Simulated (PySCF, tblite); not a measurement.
# C₅H₁₀N₂SeSi: geometry, infrared bands and NMR shifts

Wanted: the infrared bands and NMR shifts of C₅H₁₀N₂SeSi (`Cc1cn([SiH2]C[SeH])cn1`), by calculation.

The runs use tblite 0.8.0 and PySCF 2.14.0, with density-fitted response routines of our own; the level of theory stands in each step. All values are computed, except where a source is named. Atoms are numbered from 0 throughout.

### 1 The molecule as given

19 atoms, charge 0, multiplicity 1; geometry from: force field or distance geometry start.

Bonds of the start (Å): C0–C1 1.50, C1–C2 1.37, C2–N3 1.35, N3–Si4 1.79, Si4–C5 1.86, C5–Se6 1.95, N3–C7 1.37, C7–N8 1.34, N8–C1 1.35, C0–H9 1.13, C0–H10 1.11, C0–H11 1.10, C2–H12 1.10, Si4–H13 1.50, Si4–H14 1.46, C5–H15 1.12, C5–H16 1.10, Se6–H17 1.57, C7–H18 1.09.

### 2 Relaxing the molecule with GFN2-xTB

The job: settings as JSON, then the geometry in Å.

```
{"job": {"kind": "relax", "xc": "GFN2-xTB", "basis": "xTB"}, "charge": 0, "multiplicity": 1}
C      3.462700     0.760100    -0.279400
C      2.199500    -0.044100    -0.246900
C      0.913100     0.429900    -0.243000
N      0.083500    -0.636500    -0.206300
Si    -1.709100    -0.648200    -0.176800
C     -2.431600     1.013300     0.222000
Se    -4.366300     0.830700     0.014800
C      0.841300    -1.778900    -0.154200
N      2.124700    -1.393400    -0.182500
H      3.211600     1.628000    -0.958800
H      4.265400     0.219800    -0.824500
H      3.754300     1.076700     0.728400
H      0.595400     1.479200    -0.275200
H     -2.183300    -1.039800    -1.541100
H     -2.225500    -1.588200     0.810000
H     -2.228400     1.282100     1.291300
H     -2.084300     1.818800    -0.437200
H     -4.702100    -0.593600     0.576400
H      0.469400    -2.806700    -0.109300
```

Launch:

```
> OMP_NUM_THREADS=1 python probes_run.py task.json out
```

One launch serves the whole session: the jobs run in the order shown.

**Question.** This job is followed by: GFN2-xTB harmonic vibrations, gas phase; GIAO PBE0/pcSseg-1 NMR shielding, non-relativistic, gas phase. Predict these results of the whole session: strongest single infrared mode (GFN2-xTB); zero-point energy (GFN2-xTB); 13C shifts against TMS (PBE0/pcSseg-1); 1H shifts against TMS (PBE0/pcSseg-1, means over atoms taken as alike); 15N shifts against NH3 (PBE0/pcSseg-1); 29Si shifts against TMS (PBE0/pcSseg-1); 77Se shifts against Me2Se (PBE0/pcSseg-1).

The runs gave:

```
                                                              quantity                                   value
                             strongest single infrared mode (GFN2-xTB)                   2046 cm⁻¹, 403 km/mol
                                          zero-point energy (GFN2-xTB)                           85.6 kcal/mol
                                13C shifts against TMS (PBE0/pcSseg-1)      147.5, 142.8, 118.6, 16.3, 2.9 ppm
1H shifts against TMS (PBE0/pcSseg-1, means over atoms taken as alike)  7.25, 6.43, 4.98, 2.41, 1.98, 1.57 ppm
                                15N shifts against NH3 (PBE0/pcSseg-1)                        316.2, 182.6 ppm
                               29Si shifts against TMS (PBE0/pcSseg-1)                               -36.8 ppm
                             77Se shifts against Me2Se (PBE0/pcSseg-1)                                -191 ppm
```

Relaxing lowered the energy by 0.597 eV in 108 steps; the close pair that moved most is Se6–H17, from 1.567 to 1.446 Å. No mode is imaginary among the 51: a minimum at this level. The strongest single mode, at 2046 cm⁻¹, moves mainly H17. Unscaled tight-binding wavenumbers are off by several per cent, some by more. Its intensities can rank the bands wrongly. At PBE0/pcSseg-1: The largest span, 783 ppm, is at Se6, where the paramagnetic term is -1045 ppm. NICS(1)zz of -28 ppm above the planar ring from C1 marks a diatropic (aromatic) ring current. Spin-orbit coupling is left out, which matters for shieldings and couplings at and beside the heavy atoms.

Wall times with 19 atoms in the input: PBE0/pcSseg-1 NMR shielding in PySCF, 60 s, on one thread of Arm Neoverse V2. The hosts were shared with other jobs, which can slow a run.
